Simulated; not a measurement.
**SiNH3ClO (SMILES [NH][SiH](O)Cl): UPBE-QIDH/def2-SVP**

Aim: the energy change on altering one bond length of SiNH3ClO at UPBE-QIDH/def2-SVP, from 2 runs. 

Program for the calculation: unnamed code.

127 further runs of the same task are left out: 1 that didn't finish, 126 set aside as unsound or not needed. Runs told in other sessions of the task aren't counted.

**1. The molecule**

SiNH3ClO: 7 atoms, total charge 0, spin state doublet. SMILES: `[NH][SiH](O)Cl`. The shape is that of a PBE0-D4/def2-TZVP optimisation. This is one conformer, not always the lowest.

Bond lengths: N1–Si2 1.738 Å, Si2–O3 1.624 Å, Si2–Cl4 2.056 Å, N1–H5 1.022 Å, Si2–H6 1.475 Å, O3–H7 0.960 Å. Angles: N1–Si2–O3 110.0°, N1–Si2–Cl4 103.5°, O3–Si2–Cl4 112.0°, N1–Si2–H6 116.4°, O3–Si2–H6 106.1°, Cl4–Si2–H6 109.1°, Si2–N1–H5 114.8°, Si2–O3–H7 118.0°.

**2. The energy at UPBE-QIDH/def2-SVP**

Input file molecule.yaml:

```yaml
crystal:
  periodic: [false, false, false]
  atoms:
    - {symbol: N, position_ang: [-0.309900, 1.111500, -0.879100]}
    - {symbol: Si, position_ang: [-0.073900, -0.114300, 0.330400]}
    - {symbol: O, position_ang: [1.465600, -0.630300, 0.304800]}
    - {symbol: Cl, position_ang: [-1.390000, -1.593900, -0.221000]}
    - {symbol: H, position_ang: [-1.151500, 1.677300, -0.756300]}
    - {symbol: H, position_ang: [-0.348600, 0.280200, 1.724700]}
    - {symbol: H, position_ang: [1.869600, -0.798400, -0.549200]}
basis:
  gaussian: {orbitals: def2-SVP}
magnetization: {spin_polarized: true, initial_magnetization: 1}
hamiltonian: {xc: {name: PBE-QIDH}}
correlation: {frozen_orbitals: {Cl: 5, H: 0, "N": 1, O: 1, Si: 5}}
accuracy: high
output: {orbitals: {seedname: orbitals}}
```

Launch:

```sh
$ dft run molecule.yaml --threads 1 --pin off --max-ram 3480MiB --events-out events.jsonl --progress --plain --runs-dir runs
```

Output:

```text
Warning: RAYON_NUM_THREADS=1 ignored (pool sized by the plan → 1); use --threads N
Functional definition: PBE-QIDH
  name "PBE-QIDH"
  parameter a = 3^(-1/3)
  parameter c = 1/3
  exchange = (1 - a)*pbe_x + a*exact_x
  correlation = (1 - c)*pbe_c + c*(mp2_os + mp2_ss)
1659 factors; integrals over basis functions are off by at most 4.1e-9 eV
mean field evaluation 1: about -23950.4749 eV, gradient 3.0e1 eV
mean field evaluation 2: about -23950.4813 eV, gradient 3.0e1 eV
mean field evaluation 4: about -23954.4117 eV, gradient 2.3e0 eV
mean field evaluation 8: about -23954.4791 eV, gradient 1.3e-1 eV
mean field evaluation 16: about -23954.4800 eV, gradient 5.2e-3 eV
mean field evaluation 32: about -23954.4800 eV, gradient 1.7e-7 eV
mean field -23954.48004182 eV, -880.3109046072 hartree, gradient 9.5e-8 eV, S^2 0.754958; 2 other end points of the search recorded, 0 dependent functions left out
12 core orbitals not correlated: weight in the atoms' cores, before any rotation towards them, 1.000 or more for the frozen orbitals, at most 0.000 for the correlated occupied ones
reference -23954.48004267 eV, -880.3109046384 hartree; 13, 12 occupied and 54, 55 virtual orbitals, 1659 factors
second order -16.64257942 eV of doubles, -0.00000000 eV of singles
Total energy: -23960.02756914 eV, -880.5147724760 hartree
```

It took 15 s on 1 thread of Arm Neoverse V1, shared host; peak memory 0.36 GiB.

**3. The distorted shape, same level**

Input file in.yaml:

```yaml
crystal:
  periodic: [false, false, false]
  atoms:
    - {symbol: "N", position_ang: [0.110918, 0.828588, -0.940503]}
    - {symbol: Si, position_ang: [0.346918, -0.397212, 0.268997]}
    - {symbol: O, position_ang: [1.886418, -0.913212, 0.243397]}
    - {symbol: Cl, position_ang: [-0.969182, -1.876812, -0.282403]}
    - {symbol: H, position_ang: [-1.151500, 1.677300, -0.756300]}
    - {symbol: H, position_ang: [0.072218, -0.002712, 1.663297]}
    - {symbol: H, position_ang: [2.290418, -1.081312, -0.610603]}
basis:
  gaussian: {orbitals: def2-SVP}
magnetization: {spin_polarized: true, initial_magnetization: 1}
hamiltonian: {xc: {name: PBE-QIDH}}
output: {orbitals: {seedname: orbitals}}
correlation: {frozen_orbitals: {Cl: 5, H: 0, "N": 1, O: 1, Si: 5}}
accuracy: high
```

Launch:

```sh
$ dft run in.yaml --threads 1 --pin off --max-ram 3480MiB --events-out events.jsonl --progress --plain --runs-dir runs
```

Output:

```text
Warning: RAYON_NUM_THREADS=1 ignored (pool sized by the plan → 1); use --threads N
[... 6 set-up lines as earlier in the session ...]
1660 factors; integrals over basis functions are off by at most 6.3e-9 eV
mean field evaluation 1: about -23948.1872 eV, gradient 2.9e1 eV
mean field evaluation 2: about -23948.2405 eV, gradient 2.9e1 eV
mean field evaluation 4: about -23951.9025 eV, gradient 1.9e0 eV
mean field evaluation 8: about -23951.9628 eV, gradient 4.6e-1 eV
mean field evaluation 16: about -23951.9956 eV, gradient 2.8e-2 eV
mean field evaluation 32: about -23951.9957 eV, gradient 2.2e-5 eV
mean field evaluation 64: about -23951.9917 eV, gradient 6.2e-1 eV
mean field -23951.99570302 eV, -880.2196068402 hartree, gradient 7.0e-8 eV, S^2 0.843183; 4 other end points of the search recorded, 0 dependent functions left out
12 core orbitals not correlated: weight in the atoms' cores, before any rotation towards them, 1.000 or more for the frozen orbitals, at most 0.000 for the correlated occupied ones
reference -23951.99570394 eV, -880.2196068740 hartree; 13, 12 occupied and 54, 55 virtual orbitals, 1660 factors
second order -16.91663198 eV of doubles, -0.00000000 eV of singles
Total energy: -23957.63458127 eV, -880.4268317936 hartree
```

Wall time 23 s (1 thread of Arm Neoverse V1, shared host); peak memory 0.36 GiB.

**4. What came out**

At UPBE-QIDH/def2-SVP, 12 core orbitals frozen:

| quantity | value |
| --- | --- |
| first shape: total energy | -880.51477 Eh |
| first shape: HOMO energy (SCF part's orbitals) (highest over α and β) | -10.55 eV |
| first shape: LUMO energy (SCF part's orbitals) (lowest over α and β) | -0.57 eV |
| first shape: ⟨S²⟩ | 0.755 |
| distorted shape: total energy | -880.42683 Eh |
| distorted shape: HOMO energy (SCF part's orbitals) (highest over α and β) | -10.32 eV |
| distorted shape: LUMO energy (SCF part's orbitals) (lowest over α and β) | -0.42 eV |
| distorted shape: ⟨S²⟩ | 0.843 |
| energy change with the N1–H5 bond stretched from 1.022 to 1.532 Å | 2.393 eV |

What this shows: With the N1–H5 bond stretched from 1.022 to 1.532 Å the energy rises by 2.39 eV (55 kcal/mol). The first shape isn't relaxed at this level, so the change isn't measured from a minimum.
